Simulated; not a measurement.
# Sn2S3: the cost of one run

Program: an electronic-structure code. Level of theory: DFT, PBE, plane-wave PAW, default files, scalar-relativistic, frozen cores, as far as a step names no other. These are calculated values, not measurements.

## 1. Starting point

Symmetry: Pnma, No. 62, orthorhombic system. Conventional cell: a = 8.864 Å, b = 3.747 Å, c = 14.020 Å, α = 90.00°, β = 90.00°, γ = 90.00°. Around Sn (site symmetry m) lie 6 S at 2.50 to 2.61 Å. Sn (site symmetry m) has 3 S at 2.64 to 2.74 Å as nearest neighbours. S (site symmetry m) has 3 Sn at 2.50 to 2.64 Å as nearest neighbours. S (site symmetry m) has 3 Sn at 2.55 to 2.61 Å as nearest neighbours. Around S (site symmetry m) lie 3 Sn at 2.54 to 2.74 Å.

Structure file:

```cif
data_structure
_symmetry_space_group_name_H-M 'P 1'
_symmetry_Int_Tables_number 1
_cell_length_a 8.8640
_cell_length_b 3.7470
_cell_length_c 14.0200
_cell_angle_alpha 90.000
_cell_angle_beta 90.000
_cell_angle_gamma 90.000
_cell_volume 465.65
loop_
_atom_site_label
_atom_site_type_symbol
_atom_site_fract_x
_atom_site_fract_y
_atom_site_fract_z
_atom_site_occupancy
Sn1 Sn 0.16560 0.25000 0.94820 1
Sn2 Sn 0.83440 0.75000 0.05180 1
Sn3 Sn 0.66560 0.25000 0.55180 1
Sn4 Sn 0.33440 0.75000 0.44820 1
Sn5 Sn 0.48520 0.75000 0.83040 1
Sn6 Sn 0.51480 0.25000 0.16960 1
Sn7 Sn 0.98520 0.75000 0.66960 1
Sn8 Sn 0.01480 0.25000 0.33040 1
S1 S 0.28610 0.25000 0.78720 1
S2 S 0.71390 0.75000 0.21280 1
S3 S 0.78610 0.25000 0.71280 1
S4 S 0.21390 0.75000 0.28720 1
S5 S 0.97890 0.75000 0.89440 1
S6 S 0.02110 0.25000 0.10560 1
S7 S 0.47890 0.75000 0.60560 1
S8 S 0.52110 0.25000 0.39440 1
S9 S 0.33940 0.75000 0.00280 1
S10 S 0.66060 0.25000 0.99720 1
S11 S 0.83940 0.75000 0.49720 1
S12 S 0.16060 0.25000 0.50280 1
```

The earlier run gave: gap on the mesh 0.75 eV, largest force 0.433 eV/Å, pressure 3.6 GPa.

Like atoms gathered into sites:

```tsv
site	atoms	first shell	V_zz (10²¹ V/m²)	η	C_Q (MHz)
Sn1	1, 2, 3, 4	6 S at 2.50–2.61 Å	-3.89	0.60	–
Sn5	5, 6, 7, 8	3 S at 2.64–2.74 Å; also 1 S at 3.15 Å	-12.15	0.68	–
S9	9, 10, 11, 12	3 Sn at 2.50–2.64 Å	5.34	0.22	-8.96 (³³S)
S13	13, 14, 15, 16	3 Sn at 2.55–2.61 Å; also 1 Sn at 3.15 Å	-4.48	0.50	7.52 (³³S)
S17	17, 18, 19, 20	3 Sn at 2.54–2.74 Å	5.40	0.97	-9.06 (³³S)
```

C_Q = eQV_zz/h, which is 24.18 MHz for Q = 1 b and V_zz = 10²¹ V/m²; η = (V_xx − V_yy)/V_zz. Quadrupole moments are those of Pyykkö's year-2017 table. A dash under C_Q marks elements without a common quadrupolar isotope.

## 2. Ions relaxed at fixed cell

File input.yaml:

```yaml
crystal:
  lattice:
    - [8.864, 0.0, 0.0]
    - [0.0, 3.747, 0.0]
    - [0.0, 0.0, 14.02]
  atoms:
    - { symbol: Sn, position: [0.1656, 0.25, 0.9482] }
    - { symbol: Sn, position: [0.8344, 0.75, 0.0518] }
    - { symbol: Sn, position: [0.6656, 0.25, 0.5518] }
    - { symbol: Sn, position: [0.3344, 0.75, 0.4482] }
    - { symbol: Sn, position: [0.4852, 0.75, 0.8304] }
    - { symbol: Sn, position: [0.5148, 0.25, 0.1696] }
    - { symbol: Sn, position: [0.9852, 0.75, 0.6696] }
    - { symbol: Sn, position: [0.0148, 0.25, 0.3304] }
    - { symbol: S, position: [0.2861, 0.25, 0.7872] }
    - { symbol: S, position: [0.7139, 0.75, 0.2128] }
    - { symbol: S, position: [0.7861, 0.25, 0.7128] }
    - { symbol: S, position: [0.2139, 0.75, 0.2872] }
    - { symbol: S, position: [0.9789, 0.75, 0.8944] }
    - { symbol: S, position: [0.0211, 0.25, 0.1056] }
    - { symbol: S, position: [0.4789, 0.75, 0.6056] }
    - { symbol: S, position: [0.5211, 0.25, 0.3944] }
    - { symbol: S, position: [0.3394, 0.75, 0.0028] }
    - { symbol: S, position: [0.6606, 0.25, 0.9972] }
    - { symbol: S, position: [0.8394, 0.75, 0.4972] }
    - { symbol: S, position: [0.1606, 0.25, 0.5028] }
kpoints:
  mp_grid: { grid: [4, 9, 3] }
scf:
  occupations: { method: fermi_dirac, width: 0.02 }
hamiltonian:
  xc: pbe
  pseudopotentials: { kind: paw, frozen_core: stored }
output:
  forces: true
  stress: true
  populations: true
  efg: { quadrupole_moments_barn: { Sn: -0.132, S: -0.0694 } }
relax:
  f_tol: 0.02
  max_steps: 60
```

On the command line:

```console
dft run input.yaml --threads 4 --pin off --max-ram 8192MiB --backend cpu --events-out ev --progress --plain --runs-dir out
```

Q: Estimate wall time and peak memory on 4 threads of Intel Xeon Platinum 8488C (Sapphire Rapids), shared host.

About 99 s, with a peak of 2.3 GiB.
